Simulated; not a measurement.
# Hg: one candidate of a structure search, part 3 of 4

The task: take a trial cell of Hg to zero force and stress, then test the end with a random kick.

DFT PBE, scalar-relativistic, plane waves, PAW.

## 7. Kicked and relaxed without symmetry

Atoms are moved at random (σ = 0.15 Å a coordinate) and the cell is strained at random (σ = 1.5 % a component).

Input file input.yaml:

```yaml
crystal:
  lattice:
    - [6.3229110139, 0.0198184895, 0.0]
    - [0.0099092448, 3.1193043272, 0.0]
    - [0.0, 0.0, 29.82744976]
  atoms:
    - { symbol: Hg, position: [0.2593118578, 0.5419798967, 0.2512800723] }
    - { symbol: Hg, position: [0.7282187449, 0.4733912789, 0.2532941795] }
    - { symbol: Hg, position: [0.2618414139, 0.4642371431, 0.3508543247] }
    - { symbol: Hg, position: [0.7506279833, 0.5203916812, 0.3515133608] }
  periodic: [true, true, false]
basis:
  ecutwfc: 420
kpoints:
  mp_grid: { grid: [4, 6, 1] }
hamiltonian:
  xc: pbe
scf:
  occupations: { method: gaussian, width: 0.2 }
  lower_state_search: "off"
output:
  forces: true
  stress: true
  eigenvalues: true
relax:
  adjacent_minimum: "off"
  f_tol: 0.025
  max_steps: 60
  cell: { stress_2d_tol: 0.08 }
```

On the command line:

```console
dft run input.yaml --threads 1 --pin off --max-ram 2048MiB --backend cpu --events-out ev --progress --plain --runs-dir out
```

The log of the run:

```text
Warning: RAYON_NUM_THREADS=1 ignored (pool sized by the plan → 1); use --threads N
Engine: dft, aarch64-unknown-linux-gnu
Pseudopotentials: kind: paw
Pseudopotential: Hg, paw, valence charge 20, recommended cutoff 420 eV (normal), Hg.paw
Functional definition: PBE
  parameter kappa = 0.804
  parameter beta = 0.06672455060314922
  exchange = pbe_x(kappa = kappa, mu = beta*pi^2/3)
  correlation = pbe_c(beta = beta)
Crystal: 4 atoms, lattice volume = 588.283 Å³
Basis set: ecut = 420 eV, 11503 PW (Γ), exchange–correlation on 90×48×400 points (8 copies of the dense FFT grid, shifted against one another)
Bands: 48, of which v1, the nominal top of the filled ones, is band 40 counted from 1 (39 counted from 0)
Symmetry: 1 space group operations
Space group: P1 (ITA 1), of the structure as read, at distance tolerance 8.4e-5 Å
k-points: 14 of 24 (time reversal used)
Non-local potential: Hg, projectors of the file, l = 0: 3, l = 1: 2, l = 2: 2, l = 3: 1
PAW form: soft (Blöchl's): semilocal exchange-correlation on the pseudo side does not see the compensation charge
PAW one-centre angular grid: Hg, 590 points (default); XC on 64 Gauss nodes
Initial density: superposition of atomic densities (neutral atoms: chi_scale 0, normalization atom), corrected by the library's trained network
Initial wavefunctions: pseudopotential atomic-orbital guess
Functional: x = pbe(κ = 0.804, μ = 0.2195149727645171), c = pbe(β = 0.06672455060314922)
SCF iter   1: F=—  HF=-55253.362300 eV  |F-HF|=—  |Δ(HF+E_count)|=         —  Δρ=6.99e-4  dr2=1.53e-2  ethr=1.77e-3  ⟨swp⟩=17.4  Hψ=4342  notcnv=0
preconditioner: auto → LDOS  [metal: Δε(μ)=0.172 eV  Ē_g=9.484 eV  σ=0.200 eV  W_gap=0.45  n_scr=52 (ndim 8)  ℏωp=10.6 eV  f_vac=0.766  D(μ)=0.99/eV (n_scr^D=4)  β→1.0]
SCF iter   2: F=—  HF=-55253.368430 eV  |F-HF|=—  |Δ(HF+E_count)|=   6.13e-3  Δρ=8.10e-4  dr2=7.31e-3  ethr=1.91e-5  ⟨swp⟩=3.1  Hψ=1693  notcnv=0  defer=11
SCF iter   3: F=—  HF=-55253.367228 eV  |F-HF|=—  |Δ(HF+E_count)|=   1.20e-3  Δρ=3.57e-4  dr2=2.33e-3  ethr=9.13e-6  ⟨swp⟩=3.3  Hψ=1370  notcnv=0  defer=11
SCF iter   4: F=—  HF=-55253.366835 eV  |F-HF|=—  |Δ(HF+E_count)|=   3.93e-4  Δρ=1.68e-4  dr2=2.24e-4  ethr=2.91e-6  ⟨swp⟩=2.4  Hψ=1004  notcnv=0  defer=11
SCF iter   5: F=—  HF=-55253.366777 eV  |F-HF|=—  |Δ(HF+E_count)|=   5.73e-5  Δρ=3.04e-5  dr2=9.92e-6  ethr=2.80e-7  ⟨swp⟩=3.2  Hψ=1356  notcnv=0  defer=11
SCF iter   6: F=—  HF=-55253.366647 eV  |F-HF|=—  |Δ(HF+E_count)|=   1.31e-4  Δρ=6.50e-6  dr2=4.33e-7  ethr=1.24e-8  ⟨swp⟩=3.2  Hψ=1464  notcnv=0  defer=7
iter 7 did not close the SCF: its close was put off until two iterations running show no level that it waits for move by more than its bar (scf_convergence_deferred on its scf_iter line)
SCF iter   7: F=-55253.366647 eV  HF=-55253.366647 eV  |F-HF|=1.40e-7  |Δ(HF+E_count)|=   8.13e-8  Δρ=2.69e-6  dr2=2.94e-8  ethr=1.25e-10  ⟨swp⟩=21.8  Hψ=4340  notcnv=0
iter 8 did not close the SCF: its close was put off until two iterations running show no level that it waits for move by more than its bar (scf_convergence_deferred on its scf_iter line)
SCF iter   8: F=-55253.366647 eV  HF=-55253.366647 eV  |F-HF|=2.52e-8  |Δ(HF+E_count)|=   1.26e-7  Δρ=8.57e-7  dr2=4.99e-9  ethr=3.67e-11  ⟨swp⟩=6.9  Hψ=2600  notcnv=0
SCF iter   9: F=-55253.366647 eV  HF=-55253.366647 eV  |F-HF|=1.54e-9  |Δ(HF+E_count)|=   2.58e-8  Δρ=2.89e-7  dr2=5.47e-10  ethr=6.24e-12  ⟨swp⟩=5.6  Hψ=2356  notcnv=0
SCF 1 converged in 9 iterations: F = -55253.366647 eV  dr2 = 5.47e-10
relax step   1: F+E_penalty+E_count = -55253.36664697 eV  Δ(F+E_penalty+E_count) = +0.000e0 eV  max|allowed force component| = 3.498e-1 eV/Å  Δτ_max = 0.0000 Å  P = -0.002 N/m  Ω = 588.283 Å³  fix = [c, alpha, beta]  reactions: c +0.000 N/m; alpha +0.000, beta +0.000 N/m/rad  (9 SCF iters, dr2 threshold 1.00e-7 eV, accepted)
Crystal: 4 atoms, lattice volume = 586.159 Å³
Basis set: ecut = 420 eV, 11481 PW (Γ), exchange–correlation on 90×48×400 points (8 copies of the dense FFT grid, shifted against one another)
Initial density: handed on by an earlier stage of this run
Initial wavefunctions: those handed on with the density
iter 1 solved again at ethr=8.01e-6 eV; its pass at ethr=3.10e-3 eV (dr2=6.41e-3 eV) is discarded
SCF iter   1: F=—  HF=-55253.468085 eV  |F-HF|=—  |Δ(HF+E_count)|=         —  Δρ=1.00e-3  dr2=7.17e-3  ethr=8.01e-6  ⟨swp⟩=3.4  Hψ=3993  notcnv=0
preconditioner: auto → LDOS  [metal: Δε(μ)=0.187 eV  Ē_g=9.368 eV  σ=0.200 eV  W_gap=0.44  n_scr=48 (ndim 8)  ℏωp=10.6 eV  f_vac=0.763  D(μ)=1.03/eV (n_scr^D=4)  β→1.0]
SCF iter   2: F=—  HF=-55253.469941 eV  |F-HF|=—  |Δ(HF+E_count)|=   1.86e-3  Δρ=8.86e-4  dr2=1.27e-2  ethr=8.01e-6  ⟨swp⟩=3.4  Hψ=1515  notcnv=0
SCF iter   3: F=—  HF=-55253.467102 eV  |F-HF|=—  |Δ(HF+E_count)|=   2.84e-3  Δρ=1.82e-4  dr2=2.95e-4  ethr=8.01e-6  ⟨swp⟩=2.9  Hψ=1213  notcnv=0
SCF iter   4: F=—  HF=-55253.466942 eV  |F-HF|=—  |Δ(HF+E_count)|=   1.59e-4  Δρ=4.97e-5  dr2=4.34e-5  ethr=3.69e-7  ⟨swp⟩=3.1  Hψ=1385  notcnv=0
SCF iter   5: F=—  HF=-55253.466935 eV  |F-HF|=—  |Δ(HF+E_count)|=   7.33e-6  Δρ=1.39e-5  dr2=1.30e-6  ethr=5.43e-8  ⟨swp⟩=2.7  Hψ=1254  notcnv=0
SCF iter   6: F=-55253.466936 eV  HF=-55253.466936 eV  |F-HF|=9.23e-8  |Δ(HF+E_count)|=   1.02e-6  Δρ=4.63e-6  dr2=2.12e-7  ethr=5.00e-10  ⟨swp⟩=17.1  Hψ=3994  notcnv=0
SCF 2 converged in 6 iterations: F = -55253.466936 eV  dr2 = 2.12e-7
relax step   2: F+E_penalty+E_count = -55253.46693589 eV  Δ(F+E_penalty+E_count) = -1.003e-1 eV  max|allowed force component| = 1.176e-1 eV/Å  Δτ_max = 0.1103 Å  P = -0.171 N/m  Ω = 586.159 Å³  energy of the carried Pulay correction = +1.102e-4 eV  fix = [c, alpha, beta]  reactions: c -0.000 N/m; alpha -0.000, beta +0.000 N/m/rad  (6 SCF iters, dr2 threshold 4.00e-7 eV, accepted)
Crystal: 4 atoms, lattice volume = 581.537 Å³
Basis set: ecut = 420 eV, 11409 PW (Γ), exchange–correlation on 90×48×400 points (8 copies of the dense FFT grid, shifted against one another)
iter 1 solved again at ethr=3.63e-6 eV; its pass at ethr=3.10e-3 eV (dr2=2.91e-3 eV) is discarded
SCF iter   1: F=—  HF=-55253.491528 eV  |F-HF|=—  |Δ(HF+E_count)|=         —  Δρ=7.60e-4  dr2=2.93e-3  ethr=3.63e-6  ⟨swp⟩=4.4  Hψ=4225  notcnv=0
preconditioner: auto → LDOS  [insulator: Δε(μ)=0.258 eV  Ē_g=9.346 eV  σ=0.200 eV  W_gap=0.51  n_scr=48 (ndim 8)  ℏωp=10.7 eV  f_vac=0.761  D(μ)=0.83/eV (n_scr^D=4)  ε∞_Penn≈2.3  β→1.0]
SCF iter   2: F=—  HF=-55253.491988 eV  |F-HF|=—  |Δ(HF+E_count)|=   4.60e-4  Δρ=4.79e-4  dr2=3.02e-3  ethr=3.63e-6  ⟨swp⟩=3.4  Hψ=1464  notcnv=0
SCF iter   3: F=—  HF=-55253.491261 eV  |F-HF|=—  |Δ(HF+E_count)|=   7.26e-4  Δρ=1.21e-4  dr2=2.04e-4  ethr=3.63e-6  ⟨swp⟩=2.4  Hψ=1163  notcnv=0
SCF iter   4: F=—  HF=-55253.491085 eV  |F-HF|=—  |Δ(HF+E_count)|=   1.77e-4  Δρ=4.31e-5  dr2=1.74e-5  ethr=2.55e-7  ⟨swp⟩=2.9  Hψ=1264  notcnv=0
SCF iter   5: F=—  HF=-55253.491083 eV  |F-HF|=—  |Δ(HF+E_count)|=   2.05e-6  Δρ=9.10e-6  dr2=4.20e-7  ethr=2.18e-8  ⟨swp⟩=3.1  Hψ=1267  notcnv=0
SCF iter   6: F=-55253.491084 eV  HF=-55253.491084 eV  |F-HF|=1.09e-7  |Δ(HF+E_count)|=   7.57e-7  Δρ=3.86e-6  dr2=1.04e-7  ethr=5.00e-10  ⟨swp⟩=16.1  Hψ=3754  notcnv=0
SCF 3 converged in 6 iterations: F = -55253.491084 eV  dr2 = 1.04e-7
relax step   3: F+E_penalty+E_count = -55253.49108369 eV  Δ(F+E_penalty+E_count) = -2.415e-2 eV  max|allowed force component| = 8.258e-3 eV/Å  Δτ_max = 0.0737 Å  P = -0.193 N/m  Ω = 581.537 Å³  energy of the carried Pulay correction = +3.514e-4 eV  fix = [c, alpha, beta]  reactions: c -0.000 N/m; alpha +0.000, beta +0.000 N/m/rad  (6 SCF iters, dr2 threshold 4.00e-7 eV, accepted)
[... 11 lines left out ...]
relax step   4: F+E_penalty+E_count = -55253.48941581 eV  Δ(F+E_penalty+E_count) = +1.668e-3 eV  max|allowed force component| = 3.137e-2 eV/Å  Δτ_max = 0.0390 Å  P = +0.404 N/m  Ω = 566.227 Å³  energy of the carried Pulay correction = +1.164e-3 eV  fix = [c, alpha, beta]  (6 SCF iters, dr2 threshold 1.02e-7 eV, rejected (line search))
[... 18 lines left out ...]
relax step   5: F+E_penalty+E_count = -55253.49306321 eV  Δ(F+E_penalty+E_count) = -1.980e-3 eV  max|allowed force component| = 3.902e-3 eV/Å  Δτ_max = 0.0241 Å  P = -0.031 N/m  Ω = 576.432 Å³  energy of the carried Pulay correction = +6.201e-4 eV  fix = [c, alpha, beta]  reactions: c +0.000 N/m; alpha -0.000, beta +0.000 N/m/rad  (11 SCF iters, accepted)
Initial wavefunctions: pseudopotential atomic-orbital guess (no wavefunctions were taken with the density)
iter 1 solved again at ethr=1.41e-6 eV; its pass at ethr=3.10e-3 eV (dr2=1.13e-3 eV) is discarded
SCF iter   1: F=—  HF=-55253.489498 eV  |F-HF|=—  |Δ(HF+E_count)|=         —  Δρ=7.98e-5  dr2=1.82e-6  ethr=1.41e-6  ⟨swp⟩=5.1  Hψ=6665  notcnv=0
eigensolver tolerance schedule: the retry pair's looser diagonalisation over-reported the residual by 618.42 of it (diagonalisation noise at 0.39 of the residual, at the tolerance the schedule requests for it); recorded, not acted on — ethr = c·dr2/N_el stays at c = 1.0e-1
preconditioner: auto → LDOS  [metal: Δε(μ)=0.245 eV  Ē_g=9.345 eV  σ=0.200 eV  W_gap=0.50  n_scr=48 (ndim 8)  ℏωp=10.7 eV  f_vac=0.760  D(μ)=0.82/eV (n_scr^D=4)  β→1.0]
SCF iter   2: F=—  HF=-55253.492392 eV  |F-HF|=—  |Δ(HF+E_count)|=   2.89e-3  Δρ=1.10e-5  dr2=5.68e-7  ethr=2.27e-9  ⟨swp⟩=4.0  Hψ=1845  notcnv=0
SCF iter   3: F=—  HF=-55253.492381 eV  |F-HF|=—  |Δ(HF+E_count)|=   1.15e-5  Δρ=6.57e-6  dr2=2.24e-7  ethr=7.10e-10  ⟨swp⟩=2.9  Hψ=1419  notcnv=0
SCF iter   4: F=—  HF=-55253.492391 eV  |F-HF|=—  |Δ(HF+E_count)|=   9.56e-6  Δρ=2.24e-6  dr2=2.46e-8  ethr=2.80e-10  ⟨swp⟩=2.7  Hψ=1213  notcnv=0
SCF iter   5: F=—  HF=-55253.492392 eV  |F-HF|=—  |Δ(HF+E_count)|=   1.60e-6  Δρ=4.57e-7  dr2=1.91e-9  ethr=3.08e-11  ⟨swp⟩=3.4  Hψ=1511  notcnv=0
iter 6 met the thresholds in force, and the SCF goes on: an eigenvalue changes by 2.43 meV, over its tolerance of 1.01 meV (output.eigenvalues, Limitations)
SCF iter   6: F=-55253.492392 eV  HF=-55253.492392 eV  |F-HF|=2.40e-8  |Δ(HF+E_count)|=   1.57e-7  Δρ=6.08e-8  dr2=1.52e-11  ethr=1.00e-12  ⟨swp⟩=38.7  Hψ=5139  notcnv=0
SCF iter   7: F=-55253.492392 eV  HF=-55253.492392 eV  |F-HF|=6.77e-10  |Δ(HF+E_count)|=   2.35e-8  Δρ=9.28e-9  dr2=5.99e-13  ethr=1.00e-12  ⟨swp⟩=5.0  Hψ=2546  notcnv=0
SCF 6 converged in 7 iterations: F = -55253.492392 eV  dr2 = 5.99e-13
relax step   6: F+E_penalty+E_count = -55253.49239230 eV  Δ(F+E_penalty+E_count) = +6.709e-4 eV  max|allowed force component| = 3.897e-3 eV/Å  Δτ_max = 0.0000 Å  P = -0.031 N/m  Ω = 576.432 Å³  fix = [c, alpha, beta]  reactions: c -0.000 N/m; alpha -0.000, beta +0.000 N/m/rad  stress off target by 4.30e-2 N/m on what of the cell is left free  SCF on the basis re-selected at this cell (its energy is not comparable with the rows above)  (7 SCF iters)
basis re-selected at this cell: Δ(F+E_penalty+E_count) = +6.709e-4 eV, ΔP = -0.000 N/m vs the last step (what re-selecting the basis moved, of the pressure what is left beyond the Pulay correction that the steps carried, after the strain that the cell walked since its last selection, with what the two solves' SCF thresholds leave and, on support functions, any second-order correction that the steps lacked; it is no measure of the basis error at this ecutwfc). This SCF's stress stands 4.30e-2 N/m from its target on what of the cell is left free (relax.cell.stress_2d_tol is 8.00e-2 N/m) and its largest allowed force component is 3.90e-3 eV/Å (relax.f_tol is 2.50e-2 eV/Å): within both
SCF converged after 7 iterations
an eigenvalue changed by more than its tolerance at an iteration that met the thresholds in force, so the SCF went on 1 time: the last check found none over its tolerance
Free energy (F): -55253.492392 eV
Harris-Foulkes:  -55253.492392 eV  (|F-HF|=6.77e-10)
Internal energy: -55253.476091 eV  (E = F + TS)
E sigma→0 (E₀):  -55253.484242 eV
Entropy (-TS):   -0.016302 eV (-4.075 meV/atom)
Fermi energy:    -3.932452 eV
--- Per-component energies (eV) ---
  E_band       = -3028.071009
  E_kinetic    = 2417.980165
  E_local      = -178866.920982  (includes V_loc(G=0)·N_el)
  E_nonlocal   = 290.154012
  E_hartree    = 87976.840141
  E_xc         = -880.750200
  E_vxc        = -1047.270062  (∫ρ·V_xc dr)
  E_paw        = -39781.711534  (= ΣΔE_a)
  E_vpaw       = -1775.698123  (= ΣTr[D̂ρ^β])
  E_aug_tail   = 0.003710  (compensation charges beyond the density's cutoff)
  E_ewald      = 73590.928598
  E_smearing   = -0.016302  (= −TS)
  E_closure    = 0.000000  (closes the sum)
  Σ components = -55253.492392   (vs F -55253.492392, Δ=0.00e0)
--- Forces (eV/Å), atoms counted from 1 ---
  atom   1  Hg    -0.00010795    -0.00372159     0.00216565
  atom   2  Hg     0.00081747     0.00296622     0.00089258
  atom   3  Hg     0.00014877     0.00389739    -0.00204033
  atom   4  Hg    -0.00085832    -0.00314198    -0.00101770
  max |Σ_I F_I| component: 1.93e-7 eV/Å
--- 2D stress c σ (N/m, compression-positive) ---
       -0.042133      -0.004383      -0.000000
       -0.004383      -0.020507      -0.000000
       -0.000000      -0.000000      -0.000000
  P = ½ c Tr σ = -0.0313 N/m
--- Band table (eV; the first three rows and the last of 14) ---
  k-point 0: bands = ["-118.4928", "-118.4926", "-118.4919", "-118.4916", "-66.9584", "-66.9575", "-66.9557", "-66.9528", "-66.9439", "-66.9411", "-66.9205", "-66.9197", "-66.9187", "-66.9179", "-66.9160", "-66.9152", "-11.4970", "-11.4004", "-11.2849", "-11.1490", "-11.0752", "-11.0134", "-10.9792", "-10.6442", "-10.5879", "-10.5024", "-10.3292", "-10.2921", "-10.1756", "-10.0883", "-10.0862", "-9.9402", "-9.8726", "-9.8643", "-9.7299", "-9.7105", "-9.6064", "-8.5980", "-6.2039", "-4.9313", "-4.5178", "-4.0519", "-3.2160", "-1.1706 (-1.1708°)", "-0.8029 (-0.8029°)", "-0.0422 (-0.0945°)", "0.3746", "1.0111"]
  k-point 1: bands = ["-118.4927", "-118.4925", "-118.4918", "-118.4915", "-66.9580", "-66.9571", "-66.9553", "-66.9523", "-66.9435", "-66.9407", "-66.9246", "-66.9237", "-66.9218", "-66.9210", "-66.9201", "-66.9193", "-11.4488", "-11.3576", "-10.9754", "-10.9527", "-10.7935", "-10.7371", "-10.6057", "-10.5687", "-10.5640", "-10.5004", "-10.4830", "-10.3762", "-10.2330", "-10.2043", "-10.0956", "-10.0714", "-10.0065", "-9.8534", "-9.8434", "-9.8198", "-9.5783", "-8.3230", "-5.9463", "-4.6349", "-3.9504", "-3.5142", "-2.6511", "-0.7342 (-0.7344°)", "-0.2566 (-0.2566°)", "0.3742 (0.3223°)", "0.8024", "1.4203"]
  k-point 2: bands = ["-118.4925", "-118.4922", "-118.4915", "-118.4912", "-66.9571", "-66.9562", "-66.9544", "-66.9515", "-66.9426", "-66.9398", "-66.9364", "-66.9355", "-66.9335", "-66.9326", "-66.9193", "-66.9185", "-11.3585", "-11.2744", "-10.9821", "-10.8934", "-10.8838", "-10.7887", "-10.6668", "-10.6088", "-10.5538", "-10.4998", "-10.3772", "-10.2575", "-10.0625", "-10.0411", "-10.0310", "-9.9777", "-9.8716", "-9.8299", "-9.6423", "-9.4594", "-8.6694", "-7.1837", "-4.9407", "-3.5587", "-2.6596", "-2.2637", "-1.7609", "-1.3492", "-0.4887", "0.5276 (0.5274°)", "0.9943", "1.5824"]
  k-point 13: bands = ["-118.4919", "-118.4918", "-118.4916", "-118.4916", "-66.9526", "-66.9525", "-66.9410", "-66.9410", "-66.9408", "-66.9406", "-66.9400", "-66.9400", "-66.9377", "-66.9376", "-66.9369", "-66.9368", "-10.8449", "-10.8438", "-10.7117", "-10.7111", "-10.6960", "-10.6945", "-10.6414", "-10.6410", "-10.4826", "-10.4787", "-10.4352", "-10.4303", "-10.2978", "-10.2965", "-10.1655", "-10.1626", "-10.1262", "-10.1239", "-9.6318", "-9.6306", "-6.0377", "-6.0364", "-4.6683", "-4.6660", "-3.3097", "-3.3082", "-2.0038", "-2.0015", "0.1356", "0.1427", "3.1946", "3.2582"]
  ° read free of the cell's end (the report's vacuum.weakly_bound_levels)
--- Relaxed structure (5 steps of the walk, 4 accepted, 1 SCFs on fresh bases) ---
  F+E_penalty+E_count = -55253.49239230 eV   max|allowed force component| = 3.897e-3 eV/Å   (the final SCF, on the basis selected at the relaxed cell)
  cell:  # Å, volume = 576.4319 Å³
    - [6.1074771901662706, 0.008307087999737672, -1.3410733581135896e-114]
    - [0.0037517805011691467, 3.164249620497515, -3.365616548325562e-117]
    - [-6.32628841448016e-114, -1.2085713344281976e-116, 29.82744976]
  atoms:
    - { symbol: Hg, position: [0.24619188010680457, 0.5173001298028957, 0.24850781253434637] }
    - { symbol: Hg, position: [0.7461940792259157, 0.4945699033912765, 0.24890099286620207] }
    - { symbol: Hg, position: [0.2538056009881918, 0.4823595041284216, 0.35456120395358914] }
    - { symbol: Hg, position: [0.7538084395790879, 0.5057704625774062, 0.3549719279458624] }
```

It took 4.7 min on 1 thread of Arm Neoverse V1, shared host; peak memory 0.72 GiB.

Relaxation path:

```csv
step,energy from step 1 (eV/cell),largest force component (eV/Å),area (Å²)
1,0.0000,0.3498,19.723
2,-0.1003,0.1176,19.652
3,-0.1244,0.0083,19.497
4,-0.1228,0.0314,18.983
5,-0.1264,0.0039,19.326
6,-0.1257,0.0039,19.326
```

Step 1 is the start. The plane-wave basis is chosen anew at step 6, where the geometry repeats and the energy can jump. Not accepted: step 4.

```
                                            before       after
                                 a (Å)       6.323       6.107
                                 b (Å)       3.119       3.164
                                 γ (°)        89.6        89.9
                        area (Å²/atom)        4.93        4.83
thickness between outermost nuclei (Å)        2.99        3.18
                 shortest distance (Å)       2.937       3.054
                           layer group  p1 (No. 1)  p1 (No. 1)
```

Change from the reference: -10.1 meV/atom, -5.1 % in area. The end is relaxed again on a finer mesh, to see whether the gain is real. In a metal a coarse mesh leaves noise of tens of meV/atom between unlike cells.

## 8. The kicked end on a coarse mesh

Input file input.yaml:

```yaml
crystal:
  lattice:
    - [6.1074771902, 0.008307088, 0.0]
    - [0.0037517805, 3.1642496205, 0.0]
    - [0.0, 0.0, 29.82744976]
  atoms:
    - { symbol: Hg, position: [0.2461918801, 0.5173001298, 0.2485078125] }
    - { symbol: Hg, position: [0.7461940792, 0.4945699034, 0.2489009929] }
    - { symbol: Hg, position: [0.253805601, 0.4823595041, 0.354561204] }
    - { symbol: Hg, position: [0.7538084396, 0.5057704626, 0.3549719279] }
  periodic: [true, true, false]
basis:
  ecutwfc: 420
kpoints:
  mp_grid: { grid: [4, 6, 1] }
hamiltonian:
  xc: pbe
scf:
  occupations: { method: gaussian, width: 0.1 }
  lower_state_search: "off"
output:
  forces: true
  stress: true
  eigenvalues: true
```

On the command line:

```console
dft run input.yaml --threads 1 --pin off --max-ram 2048MiB --backend cpu --events-out ev --progress --plain --runs-dir out
```

The log of the run (excerpt; [...] marks lines left out):

```text
[...]
SCF converged after 7 iterations
Free energy (F): -55253.485820 eV
[...]
E sigma→0 (E₀):  -55253.483092 eV
Entropy (-TS):   -0.005455 eV (-1.364 meV/atom)
Fermi energy:    -3.947128 eV
[...]
--- Forces (eV/Å), atoms counted from 1 ---
  atom   1  Hg    -0.00019705    -0.00360908     0.00232477
  atom   2  Hg     0.00073474     0.00279576     0.00019701
  atom   3  Hg     0.00023175     0.00378673    -0.00134421
  atom   4  Hg    -0.00077494    -0.00296878    -0.00118387
[...]
--- 2D stress c σ (N/m, compression-positive) ---
       -0.064734      -0.004369       0.000000
       -0.004369      -0.023481      -0.000000
        0.000000       0.000000       0.000000
  P = ½ c Tr σ = -0.0441 N/m
--- Band table (eV; the first three rows and the last of 14) ---
[...]
  ° read free of the cell's end (the report's vacuum.weakly_bound_levels)
```

Run time: 34 s. Hardware: 1 thread of Arm Neoverse V1, shared host; peak memory 0.67 GiB.

From the probe: largest force 0.00 eV/Å, gap on this mesh none (metal). The relaxation goes to the converged mesh at once.

(Part 3 of 4 ends here.)
